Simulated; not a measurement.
# ThPdSi (BaPtSb type): from the first guess to the electronic structure

What volume does ThPdSi (BaPtSb type) take, and is it a metal or an insulator at this level? The pressure is brought towards zero step by step, and the electronic structure follows. This structure was made by substitution into a known type, so it needn't be the compound's stable form.

Program: an electronic-structure code. Level of theory: DFT LDA, scalar-relativistic, plane waves, PAW. These are calculated values, not measurements.

2 further runs of the same task are left out: 1 that didn't finish, 1 set aside as unsound or not needed.

**1. Starting point**

Symmetry: P-6m2, No. 187, hexagonal system. The conventional cell has a = 4.338 Å, b = 4.338 Å, c = 4.672 Å, α = 90.00°, β = 90.00°, γ = 120.00°. Th (site symmetry -6m2) is surrounded by 6 Pd at 3.42 Å and 6 Si at 3.42 Å. Around Pd (site symmetry -6m2) lie 3 Si at 2.50 Å. Around Si (site symmetry -6m2) lie 3 Pd at 2.50 Å and 6 Th at 3.42 Å.

As a file:

```cif
data_structure
_symmetry_space_group_name_H-M 'P 1'
_symmetry_Int_Tables_number 1
_cell_length_a 4.3381
_cell_length_b 4.3381
_cell_length_c 4.6719
_cell_angle_alpha 90.000
_cell_angle_beta 90.000
_cell_angle_gamma 120.000
_cell_volume 76.14
loop_
_atom_site_label
_atom_site_type_symbol
_atom_site_fract_x
_atom_site_fract_y
_atom_site_fract_z
_atom_site_occupancy
Th1 Th 0.00000 0.00000 0.00000 1
Pd1 Pd 0.66667 0.33333 0.50000 1
Si1 Si 0.33333 0.66667 0.50000 1
```

**2. At the starting volume (LDA, 6×6×4 mesh)**

The input, input.yaml:

```yaml
crystal:
  lattice:
    - [4.3380902241, 0.0, 0.0]
    - [-2.1690451121, 3.756896338, 0.0]
    - [0.0, 0.0, 4.6719366383]
  atoms:
    - { symbol: Th, position: [0.0, 0.0, 0.0] }
    - { symbol: Pd, position: [0.6666666667, 0.3333333333, 0.5] }
    - { symbol: Si, position: [0.3333333333, 0.6666666667, 0.5] }
basis:
  ecutwfc: 420
  ecutrho_ratio: 4
kpoints:
  mp_grid: { grid: [6, 6, 4] }
hamiltonian:
  xc: lda
scf:
  occupations: { method: gaussian, width: 0.05 }
output:
  forces: true
  stress: true
  eigenvalues: true
```

The run is started by

```console
$ dft run input.yaml --threads 4 --pin off --max-ram 4096MiB --backend cpu --events-out ev --progress --plain --runs-dir out
```

What it wrote (excerpt; [...] marks lines left out):

```text
Warning: RAYON_NUM_THREADS=4 ignored (pool sized by the plan → 4); use --threads N
[...]
Pseudopotentials: kind: paw
Pseudopotential: Th, paw, valence charge 12, recommended cutoff 420 eV (normal), Th.paw
Pseudopotential: Pd, paw, valence charge 18, recommended cutoff 420 eV (normal), Pd.paw
Pseudopotential: Si, paw, valence charge 4, recommended cutoff 420 eV (normal), Si.paw
Functional definition: SPW92
[...]
Crystal: 3 atoms, lattice volume = 76.142 Å³
Basis set: ecut = 420 eV, 1497 PW (Γ)
Bands: 21, of which v1, the nominal top of the filled ones, is band 17 counted from 1 (16 counted from 0)
Symmetry: 12 space group operations
Space group: P-6m2 (ITA 187), of the structure as read, at distance tolerance 4.2e-5 Å
[...]
SCF iter   7: F=-20327.307101 eV  HF=-20327.307101 eV  |F-HF|=1.26e-8  |Δ(HF+E_count)|=   7.31e-9  Δρ=4.36e-6  dr2=1.62e-8  ethr=2.94e-10  ⟨swp⟩=5.9  Hψ=1823  notcnv=0
[...]
SCF converged after 7 iterations
Free energy (F): -20327.307101 eV
[...]
E sigma→0 (E₀):  -20327.305743 eV
Entropy (-TS):   -0.002717 eV (-0.906 meV/atom)
Fermi energy:    11.754728 eV
[...]
--- Forces (eV/Å), atoms counted from 1 ---
  atom   1  Th     0.00000000    -0.00000000     0.00000000
  atom   2  Pd    -0.00000000     0.00000000    -0.00000000
  atom   3  Si     0.00000000     0.00000000     0.00000000
[...]
--- Stress (GPa, compression-positive) ---
      -16.176439      -0.000000      -0.000000
        0.000000     -16.176439       0.000000
       -0.000000       0.000000     -21.871360
  P = ⅓ Tr σ = -18.0747 GPa (-180.747 kbar)
--- Band table (eV; the first three rows and the last of 21) ---
[... band rows left out ...]
[...]
```

Wall time 2.2 s (4 threads of Arm Neoverse N1, shared host); peak memory 0.4 GiB.

In short: volume 25.381 Å³/atom, pressure -18.07 GPa, no gap.

**3. Shape and atoms relaxed at this volume (LDA, 6×6×4 mesh)**

input.yaml, as its differences from that of step 2:

```diff
@@ -22 +22,5 @@
   eigenvalues: true
+relax:
+  f_tol: 0.04
+  max_steps: 40
+  cell: { stress_tol: 0.4, fix: [volume] }
```

The run is started by

```console
$ dft run input.yaml --threads 4 --pin off --max-ram 4096MiB --backend cpu --events-out ev --progress --plain --runs-dir out
```

What it wrote:

```text
Warning: RAYON_NUM_THREADS=4 ignored (pool sized by the plan → 4); use --threads N
Engine: dft, aarch64-unknown-linux-gnu
[... 5 set-up lines as earlier in the session ...]
  exchange = slater_x
  correlation = pw_c
Crystal: 3 atoms, lattice volume = 76.142 Å³
Basis set: ecut = 420 eV, 1497 PW (Γ)
Bands: 21, of which v1, the nominal top of the filled ones, is band 17 counted from 1 (16 counted from 0)
[... 2 set-up lines as earlier in the session ...]
k-points: 21 of 144 (time reversal used)
Non-local potential: Th, projectors of the file, l = 0: 3, l = 1: 2, l = 2: 2, l = 3: 3
Non-local potential: Pd, projectors of the file, l = 0: 2, l = 1: 2, l = 2: 2, l = 3: 1
Non-local potential: Si, projectors of the file, l = 0: 2, l = 1: 2, l = 2: 2
PAW form: soft (Blöchl's): semilocal exchange-correlation on the pseudo side does not see the compensation charge
PAW frozen core: Th, regenerated for the run's functional, and the local potential with it (the file was generated under x = pbe(κ = 0.804, μ = 0.2195149727645171), c = pbe(β = 0.06672455060314922))
PAW frozen core: Pd, regenerated for the run's functional, and the local potential with it (the file was generated under x = pbe(κ = 0.804, μ = 0.2195149727645171), c = pbe(β = 0.06672455060314922))
PAW frozen core: Si, regenerated for the run's functional, and the local potential with it (the file was generated under x = pbe(κ = 0.804, μ = 0.2195149727645171), c = pbe(β = 0.06672455060314922))
PAW one-centre angular grid: Th, 590 points (default); XC on 64 Gauss nodes
PAW one-centre angular grid: Pd, 590 points (default); XC on 64 Gauss nodes
PAW one-centre angular grid: Si, 110 points (default); XC on 64 Gauss nodes
Initial density: superposition of atomic densities (neutral atoms: chi_scale 0, normalization atom), corrected by the library's trained network
Initial wavefunctions: pseudopotential atomic-orbital guess
Functional: x = slater, c = lda
SCF iter   1: F=—  HF=-20327.311603 eV  |F-HF|=—  |Δ(HF+E_count)|=         —  Δρ=6.53e-3  dr2=2.60e-2  ethr=1.77e-3  ⟨swp⟩=4.5  Hψ=1890  notcnv=0
preconditioner: auto → Resta (q_TF=auto, 2.385 Å⁻¹)  ε∞=8.0  [insulator: Δε(μ)=0.101 eV  Ē_g=7.895 eV  σ=0.050 eV  W_gap=0.67  n_scr=20 (ndim 8)  ℏωp=20.8 eV  f_vac=0.000  D(μ)=1.93/eV (n_scr^D=8)  ε∞_Penn≈8.0]
SCF iter   2: F=—  HF=-20327.308920 eV  |F-HF|=—  |Δ(HF+E_count)|=   2.68e-3  Δρ=3.60e-3  dr2=1.23e-2  ethr=7.65e-5  ⟨swp⟩=2.2  Hψ=868  notcnv=0  defer=4
SCF iter   3: F=—  HF=-20327.307383 eV  |F-HF|=—  |Δ(HF+E_count)|=   1.54e-3  Δρ=1.93e-3  dr2=1.55e-3  ethr=3.61e-5  ⟨swp⟩=2.0  Hψ=588  notcnv=0  defer=4
SCF iter   4: F=—  HF=-20327.307103 eV  |F-HF|=—  |Δ(HF+E_count)|=   2.80e-4  Δρ=3.54e-4  dr2=6.70e-5  ethr=4.56e-6  ⟨swp⟩=2.0  Hψ=710  notcnv=0  defer=4
SCF iter   5: F=—  HF=-20327.307101 eV  |F-HF|=—  |Δ(HF+E_count)|=   1.76e-6  Δρ=6.54e-5  dr2=3.54e-6  ethr=1.97e-7  ⟨swp⟩=2.0  Hψ=555  notcnv=0  defer=4
SCF iter   6: F=—  HF=-20327.307101 eV  |F-HF|=—  |Δ(HF+E_count)|=   3.68e-7  Δρ=1.39e-5  dr2=1.23e-7  ethr=1.04e-8  ⟨swp⟩=3.0  Hψ=736  notcnv=0  defer=4
SCF iter   7: F=-20327.307101 eV  HF=-20327.307101 eV  |F-HF|=1.29e-8  |Δ(HF+E_count)|=   7.50e-9  Δρ=4.40e-6  dr2=1.64e-8  ethr=2.94e-10  ⟨swp⟩=5.9  Hψ=1823  notcnv=0
SCF 1 converged in 7 iterations: F = -20327.307101 eV  dr2 = 1.64e-8
relax step   1: F+E_penalty+E_count = -20327.30710089 eV  Δ(F+E_penalty+E_count) = +0.000e0 eV  max|allowed force component| = 6.785e-17 eV/Å  Δτ_max = 0.0000 Å  P = -18.075 GPa  Ω = 76.142 Å³  fix = [volume]  reactions: volume -18.075 GPa  (7 SCF iters, dr2 threshold 1.00e-7 eV, accepted)
[... 13 lines left out ...]
relax step   2: F+E_penalty+E_count = -20327.36730141 eV  Δ(F+E_penalty+E_count) = -6.020e-2 eV  max|allowed force component| = 2.082e-16 eV/Å  Δτ_max = 0.0000 Å  P = -18.860 GPa  Ω = 76.142 Å³  energy of the carried Pulay correction = +2.231e-6 eV  fix = [volume]  reactions: volume -18.860 GPa  (7 SCF iters, dr2 threshold 3.00e-7 eV, accepted)
[... 8 lines left out ...]
relax step   3: F+E_penalty+E_count = -20327.36857655 eV  Δ(F+E_penalty+E_count) = -1.275e-3 eV  max|allowed force component| = 1.634e-16 eV/Å  Δτ_max = 0.0000 Å  P = -19.028 GPa  Ω = 76.142 Å³  energy of the carried Pulay correction = +2.711e-6 eV  fix = [volume]  reactions: volume -19.028 GPa  (5 SCF iters, dr2 threshold 3.00e-7 eV, accepted)
[... 9 lines left out ...]
relax step   4: F+E_penalty+E_count = -20327.36874967 eV  Δ(F+E_penalty+E_count) = -1.731e-4 eV  max|allowed force component| = 1.742e-16 eV/Å  Δτ_max = 0.0000 Å  P = -19.019 GPa  Ω = 76.142 Å³  fix = [volume]  reactions: volume -19.019 GPa  stress off target by 3.06e-1 GPa on what of the cell is left free  SCF on the basis re-selected at this cell (its energy is not comparable with the rows above)  (5 SCF iters)
basis re-selected at this cell: Δ(F+E_penalty+E_count) = -1.731e-4 eV, ΔP = +0.009 GPa vs the last step (what re-selecting the basis moved, of the pressure what is left beyond the Pulay correction that the steps carried, after the strain that the cell walked since its last selection, with what the two solves' SCF thresholds leave and, on support functions, any second-order correction that the steps lacked; it is no measure of the basis error at this ecutwfc). The dense FFT grid was sized anew with the basis: this SCF ran on 30×30×30 points, the steps before it on 30×30×32, so part of this shift can come from that change (see relax.cell in the input reference). This SCF's stress stands 3.06e-1 GPa from its target on what of the cell is left free (relax.cell.stress_tol is 4.00e-1 GPa) and its largest allowed force component is 1.74e-16 eV/Å (relax.f_tol is 4.00e-2 eV/Å): within both
SCF converged after 5 iterations
Free energy (F): -20327.368750 eV
Harris-Foulkes:  -20327.368750 eV  (|F-HF|=8.91e-10)
Internal energy: -20327.364545 eV  (E = F + TS)
E sigma→0 (E₀):  -20327.366647 eV
Entropy (-TS):   -0.004205 eV (-1.402 meV/atom)
Fermi energy:    11.681040 eV
--- Per-component energies (eV) ---
  E_band       = -317.416716
  E_kinetic    = 768.680481
  E_local      = -3383.170641  (includes V_loc(G=0)·N_el)
  E_nonlocal   = 407.343495
  E_hartree    = 1352.231568
  E_xc         = -604.852010
  E_vxc        = -432.268826  (∫ρ·V_xc dr)
  E_paw        = -15797.557746  (= ΣΔE_a)
  E_vpaw       = -382.466764  (= ΣTr[D̂ρ^β])
  E_aug_tail   = 0.000207  (compensation charges beyond the density's cutoff)
  E_ewald      = -3071.045842
  E_core_change = 1.005944  (= ΣΔE_core)
  E_smearing   = -0.004205  (= −TS)
  E_closure    = 0.000000  (closes the sum)
  Σ components = -20327.368750   (vs F -20327.368750, Δ=0.00e0)
--- Forces (eV/Å), atoms counted from 1 ---
  atom   1  Th     0.00000000     0.00000000     0.00000000
  atom   2  Pd    -0.00000000    -0.00000000    -0.00000000
  atom   3  Si     0.00000000     0.00000000     0.00000000
  max |Σ_I F_I| component: 1.43e-16 eV/Å
--- Stress (GPa, compression-positive) ---
      -19.171733      -0.000000      -0.000000
       -0.000000     -19.171733      -0.000000
       -0.000000      -0.000000     -18.712637
  P = ⅓ Tr σ = -19.0187 GPa (-190.187 kbar)
--- Band table (eV; the first three rows and the last of 21) ---
  k-point 0: bands = ["-72.7803", "-38.5799", "-38.5799", "-38.4901", "-28.6563", "-6.2424", "-6.1890", "-6.1890", "3.1501", "7.7694", "7.7694", "8.0945", "8.7717", "8.7717", "11.4185", "11.5393", "11.6593", "11.6593", "12.8095", "13.2297", "13.2297"]
  k-point 1: bands = ["-72.7803", "-38.5799", "-38.5799", "-38.4904", "-28.6539", "-6.3620", "-6.1799", "-6.1799", "3.6498", "7.6704", "7.6704", "8.1363", "8.7178", "8.7178", "9.9533", "11.9464", "11.9464", "12.2285", "12.8170", "13.2252", "13.2252"]
  k-point 2: bands = ["-72.7803", "-38.5799", "-38.5799", "-38.4906", "-28.6516", "-6.4763", "-6.1707", "-6.1707", "4.2825", "7.5955", "7.5955", "7.7963", "8.6203", "8.6203", "9.3062", "12.3726", "12.3726", "12.5294", "13.0784", "13.2712", "13.2712"]
  k-point 20: bands = ["-72.7803", "-38.5805", "-38.5803", "-38.4905", "-28.6439", "-6.3929", "-6.3504", "-6.3324", "4.5123", "7.5931", "8.4512", "8.4930", "8.5941", "9.2337", "9.2705", "10.5247", "10.6826", "11.7805", "13.0200", "13.1111", "13.1857"]
--- Relaxed structure (3 steps of the walk, 3 accepted, 1 SCFs on fresh bases) ---
  F+E_penalty+E_count = -20327.36874967 eV   max|allowed force component| = 1.742e-16 eV/Å   (the final SCF, on the basis selected at the relaxed cell)
  cell:  # Å, volume = 76.1421 Å³
    - [4.4548049488244645, 2.964433022681736e-11, 1.4001268180463243e-29]
    - [-2.2274024744379046, 3.8579742545718, 1.8217432956104128e-18]
    - [3.3966372413455626e-33, 2.2654522463950854e-18, 4.430336542074939]
  atoms:
    - { symbol: Th, position: [5.813151750920236e-34, -1.1391968096849686e-35, 1.5344256124265207e-34] }
    - { symbol: Pd, position: [0.6666666666666666, 0.33333333333333326, 0.5000000000000001] }
    - { symbol: Si, position: [0.3333333333333333, 0.6666666666666665, 0.5000000000000001] }
```

Run time: 9.2 s. Hardware: 4 threads of Arm Neoverse N1, shared host; peak memory 0.43 GiB.

How the relaxation went:

| step | energy from step 1 (meV/atom) | largest force component (eV/Å) | pressure (GPa) | volume (Å³/atom) |
| --- | --- | --- | --- | --- |
| 1 | 0.0 | 0.000 | -18.07 | 25.381 |
| 2 | -20.1 | 0.000 | -18.86 | 25.381 |
| 3 | -20.5 | 0.000 | -19.03 | 25.381 |
| 4 | -20.5 | 0.000 | -19.02 | 25.381 |

Step 1 is the start. Step 4 repeats the geometry before it on a plane-wave basis chosen anew for the final cell, which shifts the energy by -0.1 meV/atom.

In short: volume 25.381 Å³/atom, pressure -19.02 GPa, metallic.

**4. Stepping to 24.112 Å³/atom, shape and atoms relaxed (LDA, 6×6×4 mesh)**

input.yaml, as its differences from that of step 3:

```diff
@@ -2,5 +2,5 @@
   lattice:
-    - [4.3380902241, 0.0, 0.0]
-    - [-2.1690451121, 3.756896338, 0.0]
-    - [0.0, 0.0, 4.6719366383]
+    - [4.3792851909, 0.0, 0.0]
+    - [-2.1896425955, 3.7925722257, 0.0]
+    - [0.0, 0.0, 4.355231583]
   atoms:
```

The run is started by

```console
$ dft run input.yaml --threads 4 --pin off --max-ram 4096MiB --backend cpu --events-out ev --progress --plain --runs-dir out
```

What it wrote:

```text
Warning: RAYON_NUM_THREADS=4 ignored (pool sized by the plan → 4); use --threads N
[... 8 set-up lines as earlier in the session ...]
Crystal: 3 atoms, lattice volume = 72.335 Å³
Basis set: ecut = 420 eV, 1473 PW (Γ)
Bands: 21, of which v1, the nominal top of the filled ones, is band 17 counted from 1 (16 counted from 0)
[... 2 set-up lines as earlier in the session ...]
k-points: 21 of 144 (time reversal used)
[... 13 set-up lines as earlier in the session ...]
SCF iter   1: F=—  HF=-20327.795391 eV  |F-HF|=—  |Δ(HF+E_count)|=         —  Δρ=7.28e-3  dr2=3.64e-2  ethr=1.77e-3  ⟨swp⟩=4.6  Hψ=1873  notcnv=0
preconditioner: auto → Kerker (q_TF=auto, 2.406 Å⁻¹)  [metal: Δε(μ)=0.036 eV  Ē_g=8.072 eV  σ=0.050 eV  W_gap=0.38  n_scr=20 (ndim 8)  ℏωp=21.4 eV  f_vac=0.000  D(μ)=3.28/eV (n_scr^D=20)]
SCF iter   2: F=—  HF=-20327.790857 eV  |F-HF|=—  |Δ(HF+E_count)|=   4.53e-3  Δρ=3.38e-3  dr2=7.03e-3  ethr=1.07e-4  ⟨swp⟩=2.4  Hψ=871  notcnv=0  defer=4
SCF iter   3: F=—  HF=-20327.789950 eV  |F-HF|=—  |Δ(HF+E_count)|=   9.07e-4  Δρ=1.79e-3  dr2=1.19e-3  ethr=2.07e-5  ⟨swp⟩=2.0  Hψ=594  notcnv=0  defer=4
SCF iter   4: F=—  HF=-20327.789776 eV  |F-HF|=—  |Δ(HF+E_count)|=   1.74e-4  Δρ=2.88e-4  dr2=5.92e-5  ethr=3.50e-6  ⟨swp⟩=2.1  Hψ=623  notcnv=0  defer=4
SCF iter   5: F=—  HF=-20327.789766 eV  |F-HF|=—  |Δ(HF+E_count)|=   9.75e-6  Δρ=7.73e-5  dr2=5.02e-6  ethr=1.74e-7  ⟨swp⟩=2.0  Hψ=617  notcnv=0  defer=4
SCF iter   6: F=—  HF=-20327.789765 eV  |F-HF|=—  |Δ(HF+E_count)|=   8.27e-7  Δρ=1.11e-5  dr2=1.45e-7  ethr=1.48e-8  ⟨swp⟩=2.0  Hψ=580  notcnv=0  defer=4
SCF iter   7: F=-20327.789765 eV  HF=-20327.789765 eV  |F-HF|=2.02e-9  |Δ(HF+E_count)|=   3.11e-8  Δρ=2.33e-6  dr2=6.22e-9  ethr=2.94e-10  ⟨swp⟩=5.7  Hψ=1844  notcnv=0
SCF 1 converged in 7 iterations: F = -20327.789765 eV  dr2 = 6.22e-9
relax step   1: F+E_penalty+E_count = -20327.78976526 eV  Δ(F+E_penalty+E_count) = +0.000e0 eV  max|allowed force component| = 9.946e-17 eV/Å  Δτ_max = 0.0000 Å  P = -16.239 GPa  Ω = 72.335 Å³  fix = [volume]  reactions: volume -16.239 GPa  (7 SCF iters, dr2 threshold 1.00e-7 eV, accepted)
Initial density: handed on by an earlier stage of this run
Initial wavefunctions: pseudopotential atomic-orbital guess (no wavefunctions were taken with the density)
iter 1 solved again at ethr=5.80e-8 eV; its pass at ethr=3.10e-3 eV (dr2=1.97e-5 eV) is discarded
SCF iter   1: F=—  HF=-20327.789760 eV  |F-HF|=—  |Δ(HF+E_count)|=         —  Δρ=2.38e-6  dr2=6.43e-9  ethr=5.80e-8  ⟨swp⟩=3.9  Hψ=3197  notcnv=0
preconditioner: auto → Kerker (q_TF=auto, 2.406 Å⁻¹)  [metal: Δε(μ)=0.039 eV  Ē_g=8.120 eV  σ=0.050 eV  W_gap=0.39  n_scr=20 (ndim 8)  ℏωp=21.4 eV  f_vac=0.000  D(μ)=3.22/eV (n_scr^D=20)]
SCF iter   2: F=—  HF=-20327.789765 eV  |F-HF|=—  |Δ(HF+E_count)|=   4.95e-6  Δρ=1.63e-6  dr2=3.20e-9  ethr=1.89e-11  ⟨swp⟩=3.0  Hψ=1035  notcnv=0
SCF iter   3: F=-20327.789765 eV  HF=-20327.789765 eV  |F-HF|=1.31e-10  |Δ(HF+E_count)|=  5.71e-10  Δρ=3.45e-7  dr2=1.71e-10  ethr=5.65e-12  ⟨swp⟩=6.2  Hψ=1851  notcnv=0
SCF 2 converged in 3 iterations: F = -20327.789765 eV  dr2 = 1.71e-10
relax step   2: F+E_penalty+E_count = -20327.78976526 eV  Δ(F+E_penalty+E_count) = -4.802e-10 eV  max|allowed force component| = 7.710e-17 eV/Å  Δτ_max = 0.0000 Å  P = -16.239 GPa  Ω = 72.335 Å³  fix = [volume]  reactions: volume -16.239 GPa  stress off target by 2.38e-1 GPa on what of the cell is left free  SCF on the basis re-selected at this cell (its energy is not comparable with the rows above)  (3 SCF iters)
basis re-selected at this cell: Δ(F+E_penalty+E_count) = -4.802e-10 eV, ΔP = -0.000 GPa vs the last step (what re-selecting the basis moved, of the pressure what is left beyond the Pulay correction that the steps carried, after the strain that the cell walked since its last selection, with what the two solves' SCF thresholds leave and, on support functions, any second-order correction that the steps lacked; it is no measure of the basis error at this ecutwfc). This SCF's stress stands 2.38e-1 GPa from its target on what of the cell is left free (relax.cell.stress_tol is 4.00e-1 GPa) and its largest allowed force component is 7.71e-17 eV/Å (relax.f_tol is 4.00e-2 eV/Å): within both
SCF converged after 3 iterations
Free energy (F): -20327.789765 eV
Harris-Foulkes:  -20327.789765 eV  (|F-HF|=1.31e-10)
Internal energy: -20327.785735 eV  (E = F + TS)
E sigma→0 (E₀):  -20327.787750 eV
Entropy (-TS):   -0.004030 eV (-1.343 meV/atom)
Fermi energy:    12.454597 eV
--- Per-component energies (eV) ---
  E_band       = -293.204608
  E_kinetic    = 771.767791
  E_local      = -3304.134068  (includes V_loc(G=0)·N_el)
  E_nonlocal   = 407.286283
  E_hartree    = 1324.335729
  E_xc         = -606.494112
  E_vxc        = -434.384953  (∫ρ·V_xc dr)
  E_paw        = -15797.548174  (= ΣΔE_a)
  E_vpaw       = -382.410976  (= ΣTr[D̂ρ^β])
  E_aug_tail   = 0.000186  (compensation charges beyond the density's cutoff)
  E_ewald      = -3124.005315
  E_core_change = 1.005944  (= ΣΔE_core)
  E_smearing   = -0.004030  (= −TS)
  E_closure    = 0.000000  (closes the sum)
  Σ components = -20327.789765   (vs F -20327.789765, Δ=0.00e0)
--- Forces (eV/Å), atoms counted from 1 ---
  atom   1  Th     0.00000000    -0.00000000     0.00000000
  atom   2  Pd     0.00000000    -0.00000000     0.00000000
  atom   3  Si    -0.00000000    -0.00000000     0.00000000
  max |Σ_I F_I| component: 9.25e-17 eV/Å
--- Stress (GPa, compression-positive) ---
      -16.120250      -0.000000       0.000000
       -0.000000     -16.120250       0.000000
        0.000000       0.000000     -16.477377
  P = ⅓ Tr σ = -16.2393 GPa (-162.393 kbar)
--- Band table (eV; the first three rows and the last of 21) ---
  k-point 0: bands = ["-72.1388", "-37.9435", "-37.9435", "-37.8471", "-27.6908", "-5.3119", "-5.2420", "-5.2420", "3.7049", "8.3254", "8.3254", "8.6585", "9.3752", "9.3752", "12.2101", "12.2827", "12.4225", "12.4225", "13.7216", "14.1668", "14.1668"]
  k-point 1: bands = ["-72.1388", "-37.9435", "-37.9435", "-37.8474", "-27.6877", "-5.4627", "-5.2305", "-5.2305", "4.2627", "8.2137", "8.2137", "8.7350", "9.3197", "9.3197", "10.6889", "12.7252", "12.7252", "13.0445", "13.6875", "14.1291", "14.1291"]
  k-point 2: bands = ["-72.1388", "-37.9435", "-37.9435", "-37.8477", "-27.6845", "-5.6051", "-5.2191", "-5.2191", "4.9709", "8.1295", "8.1295", "8.4343", "9.2148", "9.2148", "9.9647", "13.1994", "13.1994", "13.3669", "13.9950", "14.1649", "14.1649"]
  k-point 20: bands = ["-72.1387", "-37.9442", "-37.9441", "-37.8475", "-27.6743", "-5.4968", "-5.4409", "-5.4164", "5.1330", "8.1695", "9.0863", "9.0936", "9.1951", "9.8849", "9.9188", "11.3224", "11.4178", "12.5662", "13.9330", "14.0254", "14.1197"]
--- Relaxed structure (1 steps of the walk, 1 accepted, 1 SCFs on fresh bases) ---
  F+E_penalty+E_count = -20327.78976526 eV   max|allowed force component| = 7.710e-17 eV/Å   (the final SCF, on the basis selected at the relaxed cell)
  cell:  # Å, volume = 72.3350 Å³
    - [4.379285190878993, 2.8867532262091078e-11, 0.0]
    - [-2.1896425954644965, 3.7925722257037586, 0.0]
    - [0.0, 0.0, 4.355231583]
  atoms:
    - { symbol: Th, position: [0.0, 0.0, 0.0] }
    - { symbol: Pd, position: [0.6666666666666666, 0.3333333333333333, 0.5] }
    - { symbol: Si, position: [0.33333333333333326, 0.6666666666666666, 0.5] }
```

Wall time 4.3 s (4 threads of Arm Neoverse N1, shared host); peak memory 0.42 GiB.

Relaxation path:

| step | energy from step 1 (meV/atom) | largest force component (eV/Å) | pressure (GPa) | volume (Å³/atom) |
| --- | --- | --- | --- | --- |
| 1 | 0.0 | 0.000 | -16.24 | 24.112 |
| 2 | 0.0 | 0.000 | -16.24 | 24.112 |

Step 1 is the start. Step 2 repeats the geometry before it on a plane-wave basis chosen anew for the final cell, which leaves the energy as it was.

Result: volume 24.112 Å³/atom, pressure -16.24 GPa, metallic.

(Continued in part 2 of 4.)
